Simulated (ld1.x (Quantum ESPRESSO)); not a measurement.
# Sn: generating and testing an ultrasoft potential

Do these settings give a usable potential? It is generated, then checked for transferability, scattering, ghosts and hardness.

Method: ld1.x (Quantum ESPRESSO) 7.5, PBE, scalar-relativistic.

## Step 1: Settings

The settings as typed:

```
element                 : tin (Sn, Z = 50)
type                    : ultrasoft
frozen core             : [Kr] 4d10
valence charge          : 4
reference configuration : 5s1.5 5p2.5
partial waves           : 5s (bound): rcut 1.55, rcutus 1.90 bohr; 5s channel at 0.25 Ry: rcut 1.55, rcutus 1.90 bohr; 5p (bound): rcut 2.05, rcutus 2.30 bohr; 5p channel at 1 Ry: rcut 2.05, rcutus 2.30 bohr; 5d channel at 0.4 Ry: rcut 1.90, rcutus 2.00 bohr
local potential         : all-electron potential smoothed inside 1.75 bohr (lloc = -2)
core correction         : not asked for
augmentation charge     : built from norm-conserving waves at rcut, not smoothed further
```

The nodes and maxima of the atom's own shells, from an earlier all-electron run, set the scale for the radii.

All-electron outer shells of the reference configuration (PBE, scalar-relativistic, ld1.x):

```json
{"shell": "4p", "level (eV)": "-90.48", "outermost node (bohr)": "0.41", "outermost maximum (bohr)": "0.79"}
{"shell": "4d", "level (eV)": "-26.59", "outermost node (bohr)": "0.39", "outermost maximum (bohr)": "0.88"}
{"shell": "5s", "level (eV)": "-10.99", "outermost node (bohr)": "0.98", "outermost maximum (bohr)": "2.01"}
{"shell": "5p", "level (eV)": "-4.01", "outermost node (bohr)": "1.09", "outermost maximum (bohr)": "2.52"}
```

## Step 2: Generation

Contents of Sn.in:

```
 &input
   title='Sn', zed=50., rel=1, dft='PBE', iswitch=3,
   config='[Kr] 4d10 5s1.5 5p2.5 5d-2',
   nld=3, rlderiv=2.50, eminld=-3.0, emaxld=5.0, deld=0.02
 /
 &inputp
   pseudotype=3, tm=.true., lloc=-2, rcloc=1.75,
   nlcc=.false.,
   file_pseudopw='Sn.UPF', file_wfcaegen='ae.wfc', file_wfcncgen='nc.wfc', file_beta='beta', file_chi='chi', file_wfcusgen='us.wfc'
 /
5
5S  1  0   1.50   0.00  1.55  1.90  0.0
5S  1  0   0.00   0.25  1.55  1.90  0.0
5P  2  1   2.50   0.00  2.05  2.30  0.0
5P  2  1   0.00   1.00  2.05  2.30  0.0
5D  3  2  -2.00   0.40  1.90  2.00  0.0
 &test
   configts(1)='5s1.5 5p2.5'
 /
```

The run is started by

```sh
ld1.x < Sn.in > Sn.out
```

What the program wrote to Sn.out (without the banner and most projector matrices):

```text
     Program LD1 v.7.5

     !!!!!!!!!!!!!!!!!!! WARNING !!!!!!!!!!!!!!!!!!!!!!!
     Message from routine ld1_readin:
     US requires at least two energies per channel 5D
     !!!!!!!!!!!!!!!!!!!!!!!!!!!!!!!!!!!!!!!!!!!!!!!!!!!
     --------------------------- All-electron run ----------------------------

     Sn
     scalar relativistic calculation

     atomic number is 50.00
     dft =PBE   lsd =0 sic =0 latt =0  beta=0.20 tr2=1.0E-14
     Exchange-correlation= PBE
                           (   1   4   3   4   0   0   0)
     mesh =1243 r(mesh) = 100.78374 a.u. xmin = -7.00 dx = 0.01250
     1 Ry =  13.60569312 eV, c = 137.03599908

     n l     nl                  e(Ry)          e(Ha)          e(eV)
     1 0     1S 1( 2.00)     -2132.5677     -1066.2838    -29015.0614
     2 0     2S 1( 2.00)      -321.9890      -160.9945     -4380.8841
     2 1     2P 1( 6.00)      -289.0501      -144.5250     -3932.7265
     3 0     3S 1( 2.00)       -62.1824       -31.0912      -846.0345
     3 1     3P 1( 6.00)       -51.4193       -25.7096      -699.5951
     4 0     4S 1( 2.00)        -9.9016        -4.9508      -134.7179
     4 1     4P 1( 6.00)        -6.6505        -3.3253       -90.4853
     3 2     3D 1(10.00)       -34.8536       -17.4268      -474.2078
     4 2     4D 1(10.00)        -1.9545        -0.9773       -26.5926
     5 0     5S 1( 1.50)        -0.8080        -0.4040       -10.9934
     5 1     5P 1( 2.50)        -0.2950        -0.1475        -4.0134

     final scf error:  7.4E-15 reached in  27 iterations

     Etot =  -12354.156662 Ry,   -6177.078331 Ha, -168086.864338 eV

     Ekin =   12898.863123 Ry,    6449.431561 Ha,  175497.973286 eV
     Encl =  -29872.138412 Ry,  -14936.069206 Ha, -406431.148164 eV
     Eh   =    4948.589950 Ry,    2474.294975 Ha,   67328.996247 eV
     Exc  =    -329.471323 Ry,    -164.735661 Ha,   -4482.685707 eV

     normalization and overlap integrals

     s(1S/1S) =  1.000000  <r> =   0.0291  <r2> =    0.0011  r(max) =   0.0188
     s(2S/2S) =  1.000000  <r> =   0.1255  <r2> =    0.0186  r(max) =   0.1054
     s(2P/2P) =  1.000000  <r> =   0.1096  <r2> =    0.0147  r(max) =   0.0853
     s(3S/3S) =  1.000000  <r> =   0.3393  <r2> =    0.1317  r(max) =   0.3090
     s(3P/3P) =  1.000000  <r> =   0.3377  <r2> =    0.1323  r(max) =   0.3013
     s(4S/4S) =  1.000000  <r> =   0.8186  <r2> =    0.7581  r(max) =   0.7412
     s(4P/4P) =  1.000000  <r> =   0.8857  <r2> =    0.8965  r(max) =   0.7890
     s(3D/3D) =  1.000000  <r> =   0.3146  <r2> =    0.1175  r(max) =   0.2498
     s(4D/4D) =  1.000000  <r> =   1.0971  <r2> =    1.4320  r(max) =   0.8829
     s(5S/5S) =  1.000000  <r> =   2.3792  <r2> =    6.4660  r(max) =   2.0147
     s(5P/5P) =  1.000000  <r> =   3.1906  <r2> =   11.9114  r(max) =   2.5231

     ------------------------ End of All-electron run ------------------------

     --------------------- Generating US pseudopotential ---------------------

      Generating local potential from pseudized AE potential:
      Matching radius rcloc =   1.7500
      Enforcing V''(0)=0 (lloc=-2)

      Local pseudo, rcloc= 1.756 Estimated cut-off energy=    10.51 Ry

      Wfc   5S  rcut= 1.550  Using Troullier-Martins method
      Wfc-us  5S rcutus= 1.893  Estimated cut-off energy=    12.10 Ry

      Wfc   5S  rcut= 1.550  Using Troullier-Martins method
      Wfc-us  5S rcutus= 1.893  Estimated cut-off energy=    13.53 Ry

      Wfc   5P  rcut= 2.040  Using Troullier-Martins method
      Wfc-us  5P rcutus= 2.312  Estimated cut-off energy=    13.75 Ry

      Wfc   5P  rcut= 2.040  Using Troullier-Martins method
      Wfc-us  5P rcutus= 2.312  Estimated cut-off energy=    15.99 Ry

      Wfc   5D  rcut= 1.893  Using Troullier-Martins method
      Wfc-us  5D rcutus= 1.990  Estimated cut-off energy=    54.66 Ry

     ------------------- End of pseudopotential generation -------------------

     [... the all-electron block is printed once more ...]


     Computing logarithmic derivative in   2.50740
     Computing logarithmic derivative in   2.50740
     Computing the partial wave expansion
     R is outside the sphere for l=    0 j= 0.00
     R is outside the sphere for l=    0 j= 0.00
     R is outside the sphere for l=    1 j= 0.00
     R is outside the sphere for l=    1 j= 0.00
     R is outside the sphere for l=    2 j= 0.00

     ---------------------- Testing the pseudopotential ----------------------

     Sn
     scalar relativistic calculation

     atomic number is 50.00   valence charge is  4.00
     dft =PBE   lsd =0 sic =0 latt =0  beta=0.20 tr2=1.0E-14
     mesh =1243 r(mesh) = 100.78374 xmin = -7.00 dx = 0.01250

     n l     nl             e AE (Ry)        e PS (Ry)    De AE-PS (Ry)
     1 0     5S   1( 1.50)       -0.80800       -0.80801        0.00000
     2 1     5P   1( 2.50)       -0.29498       -0.29498        0.00000

     eps = 9.4E-16  iter =  3

     Etot =  -12354.156662 Ry,   -6177.078331 Ha, -168086.864338 eV
     Etotps =    -6.478012 Ry,      -3.239006 Ha,     -88.137848 eV

     Ekin =       2.238131 Ry,       1.119066 Ha,      30.451327 eV
     Encl =     -13.584162 Ry,      -6.792081 Ha,    -184.821941 eV
     Ehrt =       5.028149 Ry,       2.514075 Ha,      68.411455 eV
     Ecxc =      -1.722395 Ry,      -0.861198 Ha,     -23.434380 eV
     Epseu=       1.562264 Ry,       0.781132 Ha,      21.255691 eV

     ---------------------- End of pseudopotential test ----------------------
```

Wall time 1.3 s (1 thread, shared host). (Generation and the later configuration tests together.)

All-electron and pseudo partial waves u(r) = r·R(r), from the program's wave files:

| r (bohr) | 5s AE | 5s PS | 5p AE | 5p PS |
| --- | --- | --- | --- | --- |
| 0.115 | -0.1008 | 0.0206 | -0.0324 | 0.0037 |
| 0.230 | 0.2207 | 0.0434 | 0.1610 | 0.0145 |
| 0.345 | 0.1057 | 0.0703 | 0.0763 | 0.0322 |
| 0.460 | -0.1640 | 0.1029 | -0.1005 | 0.0562 |
| 0.575 | -0.3301 | 0.1424 | -0.2240 | 0.0859 |
| 0.690 | -0.3453 | 0.1890 | -0.2608 | 0.1203 |
| 0.805 | -0.2489 | 0.2426 | -0.2263 | 0.1586 |
| 0.920 | -0.0946 | 0.3020 | -0.1475 | 0.1997 |
| 1.035 | 0.0766 | 0.3658 | -0.0476 | 0.2426 |
| 1.150 | 0.2396 | 0.4316 | 0.0577 | 0.2864 |
| 1.265 | 0.3816 | 0.4970 | 0.1589 | 0.3300 |
| 1.380 | 0.4978 | 0.5591 | 0.2510 | 0.3726 |
| 1.495 | 0.5878 | 0.6152 | 0.3317 | 0.4134 |
| 1.610 | 0.6535 | 0.6628 | 0.4004 | 0.4518 |
| 1.725 | 0.6977 | 0.6996 | 0.4574 | 0.4871 |
| 1.840 | 0.7240 | 0.7241 | 0.5036 | 0.5188 |
| 1.955 | 0.7354 | 0.7354 | 0.5399 | 0.5464 |
| 2.070 | 0.7348 | 0.7348 | 0.5676 | 0.5695 |
| 2.185 | 0.7247 | 0.7247 | 0.5875 | 0.5878 |
| 2.300 | 0.7072 | 0.7072 | 0.6008 | 0.6008 |
| 2.415 | 0.6841 | 0.6841 | 0.6082 | 0.6082 |
| 2.530 | 0.6570 | 0.6570 | 0.6107 | 0.6107 |
| 2.645 | 0.6270 | 0.6270 | 0.6089 | 0.6089 |
| 2.760 | 0.5951 | 0.5951 | 0.6035 | 0.6035 |
| 2.875 | 0.5623 | 0.5623 | 0.5951 | 0.5951 |
| 2.990 | 0.5291 | 0.5291 | 0.5842 | 0.5842 |

## Step 3: Transferability test

Contents of Sn.test.in:

```
 &input
   title='Sn', zed=50., rel=1, dft='PBE', iswitch=2,
   config='[Kr] 4d10 5s1.5 5p2.5 5d-2'
 /
 &test
   file_pseudo='Sn.UPF', nconf=8,
   configts(1)='5s1.5 5p2.5',
   configts(2)='5s2 5p2',
   configts(3)='5s2 5p1',
   configts(4)='5s2 5p0',
   configts(5)='5s0 5p4',
   configts(6)='5s2 5p1.5',
   configts(7)='5s1 5p3',
   configts(8)='5s1 5p2'
 /
```

The run is started by

```sh
ld1.x < Sn.test.in > Sn.test.out
```

Sn.test.out, the pseudopotential blocks:

```text
     ---------------------- Testing the pseudopotential ----------------------

     Sn
     scalar relativistic calculation

     atomic number is 50.00   valence charge is  4.00
     dft =PBE   lsd =0 sic =0 latt =0  beta=0.20 tr2=1.0E-14
     mesh =1243 r(mesh) = 100.78374 xmin = -7.00 dx = 0.01250

     n l     nl             e AE (Ry)        e PS (Ry)    De AE-PS (Ry)
     1 0     5S   1( 1.50)       -0.80800       -0.80801        0.00000
     2 1     5P   1( 2.50)       -0.29498       -0.29498        0.00000

     eps = 9.4E-16  iter =  3

     Etot =  -12354.156662 Ry,   -6177.078331 Ha, -168086.864338 eV
     Etotps =    -6.478012 Ry,      -3.239006 Ha,     -88.137848 eV

     Ekin =       2.238131 Ry,       1.119066 Ha,      30.451327 eV
     Encl =     -13.584162 Ry,      -6.792081 Ha,    -184.821941 eV
     Ehrt =       5.028149 Ry,       2.514075 Ha,      68.411455 eV
     Ecxc =      -1.722395 Ry,      -0.861198 Ha,     -23.434380 eV
     Epseu=       1.562264 Ry,       0.781132 Ha,      21.255691 eV

     ---------------------- End of pseudopotential test ----------------------

     ---------------------- Testing the pseudopotential ----------------------

     Sn
     [...]
     n l     nl             e AE (Ry)        e PS (Ry)    De AE-PS (Ry)
     1 0     5S   1( 2.00)       -0.77532       -0.77600        0.00067
     2 1     5P   1( 2.00)       -0.27151       -0.27112       -0.00039

     eps = 8.4E-15  iter = 10

     Etot =  -12354.410875 Ry,   -6177.205437 Ha, -168090.323077 eV
     Etotps =    -6.732535 Ry,      -3.366268 Ha,     -91.600807 eV
     dEtot_ae =      -0.254213 Ry
     dEtot_ps =      -0.254523 Ry,   Delta E=       0.000310 Ry

     [...]
     ---------------------- End of pseudopotential test ----------------------

     ---------------------- Testing the pseudopotential ----------------------

     Sn
     [...]
     n l     nl             e AE (Ry)        e PS (Ry)    De AE-PS (Ry)
     1 0     5S   1( 2.00)       -1.30909       -1.31107        0.00198
     2 1     5P   1( 1.00)       -0.75374       -0.75309       -0.00065

     eps = 7.1E-15  iter = 11

     Etot =  -12353.905608 Ry,   -6176.952804 Ha, -168083.448573 eV
     Etotps =    -6.227634 Ry,      -3.113817 Ha,     -84.731278 eV
     dEtot_ae =       0.251054 Ry
     dEtot_ps =       0.250378 Ry,   Delta E=       0.000676 Ry

     [...]
     ---------------------- End of pseudopotential test ----------------------

     ---------------------- Testing the pseudopotential ----------------------

     Sn
     [...]
     n l     nl             e AE (Ry)        e PS (Ry)    De AE-PS (Ry)
     1 0     5S   1( 2.00)       -1.91763       -1.91857        0.00094
     2 1     5P   1( 0.00)       -1.30765       -1.30251       -0.00515  !

     eps = 1.4E-15  iter = 11

     Etot =  -12352.880119 Ry,   -6176.440059 Ha, -168069.496083 eV
     Etotps =    -5.203969 Ry,      -2.601984 Ha,     -70.803603 eV
     dEtot_ae =       1.276543 Ry
     dEtot_ps =       1.274044 Ry,   Delta E=       0.002500 Ry

     [...]
     ---------------------- End of pseudopotential test ----------------------

     ---------------------- Testing the pseudopotential ----------------------

     Sn
     [...]
     n l     nl             e AE (Ry)        e PS (Ry)    De AE-PS (Ry)
     1 0     5S   1( 0.00)       -0.89659       -0.88782       -0.00877  !
     2 1     5P   1( 4.00)       -0.35892       -0.35886       -0.00006

     eps = 6.8E-15  iter = 19

     Etot =  -12353.368240 Ry,   -6176.684120 Ha, -168076.137310 eV
     Etotps =    -5.695067 Ry,      -2.847533 Ha,     -77.485328 eV
     dEtot_ae =       0.788422 Ry
     dEtot_ps =       0.782946 Ry,   Delta E=       0.005476 Ry

     [...]
     ---------------------- End of pseudopotential test ----------------------

     ---------------------- Testing the pseudopotential ----------------------

     Sn
     [...]
     n l     nl             e AE (Ry)        e PS (Ry)    De AE-PS (Ry)
     1 0     5S   1( 2.00)       -1.03071       -1.03193        0.00122
     2 1     5P   1( 1.50)       -0.50178       -0.50132       -0.00046

     eps = 5.1E-16  iter =  9

     Etot =  -12354.218616 Ry,   -6177.109308 Ha, -168087.707269 eV
     Etotps =    -6.540449 Ry,      -3.270225 Ha,     -88.987345 eV
     dEtot_ae =      -0.061954 Ry
     dEtot_ps =      -0.062437 Ry,   Delta E=       0.000483 Ry

     [...]
     ---------------------- End of pseudopotential test ----------------------

     ---------------------- Testing the pseudopotential ----------------------

     Sn
     [...]
     n l     nl             e AE (Ry)        e PS (Ry)    De AE-PS (Ry)
     1 0     5S   1( 1.00)       -0.83895       -0.83750       -0.00144
     2 1     5P   1( 3.00)       -0.31727       -0.31747        0.00021

     eps = 8.1E-16  iter = 13

     Etot =  -12353.897991 Ry,   -6176.948995 Ha, -168083.344936 eV
     Etotps =    -6.219694 Ry,      -3.109847 Ha,     -84.623254 eV
     dEtot_ae =       0.258671 Ry
     dEtot_ps =       0.258318 Ry,   Delta E=       0.000353 Ry

     [...]
     ---------------------- End of pseudopotential test ----------------------

     ---------------------- Testing the pseudopotential ----------------------

     Sn
     [...]
     n l     nl             e AE (Ry)        e PS (Ry)    De AE-PS (Ry)
     1 0     5S   1( 1.00)       -1.37450       -1.37391       -0.00058
     2 1     5P   1( 2.00)       -0.80556       -0.80631        0.00075

     eps = 1.4E-16  iter = 11

     Etot =  -12353.343403 Ry,   -6176.671702 Ha, -168075.799389 eV
     Etotps =    -5.664514 Ry,      -2.832257 Ha,     -77.069636 eV
     dEtot_ae =       0.813259 Ry
     dEtot_ps =       0.813499 Ry,   Delta E=      -0.000240 Ry

     [...]
     ---------------------- End of pseudopotential test ----------------------
```

The tests as a table, with energies relative to 5s1.5 5p2.5.

| valence configuration | charge | ΔE all-electron (eV) | error AE − PS (meV) |
| --- | --- | --- | --- |
| 5s2 5p2 | 0 | -3.459 | +4.2 |
| 5s2 5p1 | +1 | 3.416 | +9.2 |
| 5s2 5p0 | +2 | 17.368 | +34 |
| 5s0 5p4 | 0 | 10.727 | +75 |
| 5s2 5p1.5 | +0.5 | -0.843 | +6.6 |
| 5s1 5p3 | 0 | 3.519 | +4.8 |
| 5s1 5p2 | +1 | 11.065 | -3.3 |

## Step 4: Scattering by logarithmic derivatives

Taken from the files of the generation run. The phase is arctan(r·u′/u) with u = r·R, unwrapped, with energies in Ry. A pole is an energy at which the radial function vanishes at the test radius. The pseudo phase is shifted by a multiple of π to meet the all-electron one at the reference energy. Levels narrower than the energy grid can be missing from the poles. Left out: d, where the overlap operator is not positive , so their phases aren't trusted. The last column is the largest difference on the grid between −1 and +1 Ry.

```tsv
channel	radius (bohr)	reference (Ry)	poles AE	poles PS	window around the reference with phases within 0.05 rad (Ry)	largest difference near zero (rad)
s	2.51	-0.81	0.86	0.86, 2.67	below 2.5	0.000
p	2.51	-0.29	2.22	2.24	the whole range	0.001
```

Phases (rad) along the scan:

```
E (Ry)    p AE    p PS    s AE    s PS
 -3.00   1.299   1.298   1.250   1.250
 -2.52   1.264   1.262   1.186   1.185
 -2.04   1.212   1.211   1.067   1.067
 -1.56   1.129   1.128   0.787   0.787
 -1.08   0.971   0.970  -0.084  -0.084
 -0.60   0.591   0.590  -1.041  -1.041
 -0.12  -0.331  -0.331  -1.358  -1.358
  0.36  -1.050  -1.051  -1.491  -1.491
  0.84  -1.322  -1.322  -1.568  -1.568
  1.32  -1.448  -1.448  -1.622  -1.623
  1.80  -1.524  -1.523  -1.668  -1.671
  2.28  -1.577  -1.575  -1.714  -1.726
  2.76  -1.620  -1.616  -1.765  -4.836
  3.24  -1.659  -1.653  -1.831  -4.939
  3.72  -1.700  -1.690  -1.930  -5.027
  4.20  -1.746  -1.729  -2.111  -5.169
  4.68  -1.807  -1.777  -2.530  -5.461
```

## Step 5: Cutoff and ghost test in a Bessel basis

This step uses the generator's waves and projectors in a separate script. Basis: spherical Bessel functions vanishing at 20 bohr, q² up to the cutoff; potential fixed at the reference.

No cutoffs are read. The overlap operator is not positive in d (lowest eigenvalue -0.040), so the test is not defined there. The ghost test is not conclusive.

## Step 6: Outcome

```
                                                quantity                 value
                                                 cutoffs        not determined
                                            bound ghosts        not determined
                            largest test error (AE − PS)  +75 meV, for 5s0 5p4
largest phase difference near zero energy, channels read             0.001 rad
         lowest eigenvalue of the overlap (Bessel basis)            -0.040 (d)
```

**Reading.** The overlap operator is not positive definite in d, so a plane-wave run would break down once the basis is large enough. By total energies transferability is fair: the largest error is 75 meV on 10.7 eV, for 5s0 5p4. No cutoffs are read. Ghosts could not be judged. Near zero energy the phases of the channels with partial waves that could be evaluated agree within 0.001 rad. All of this concerns the isolated atom, not yet a solid.
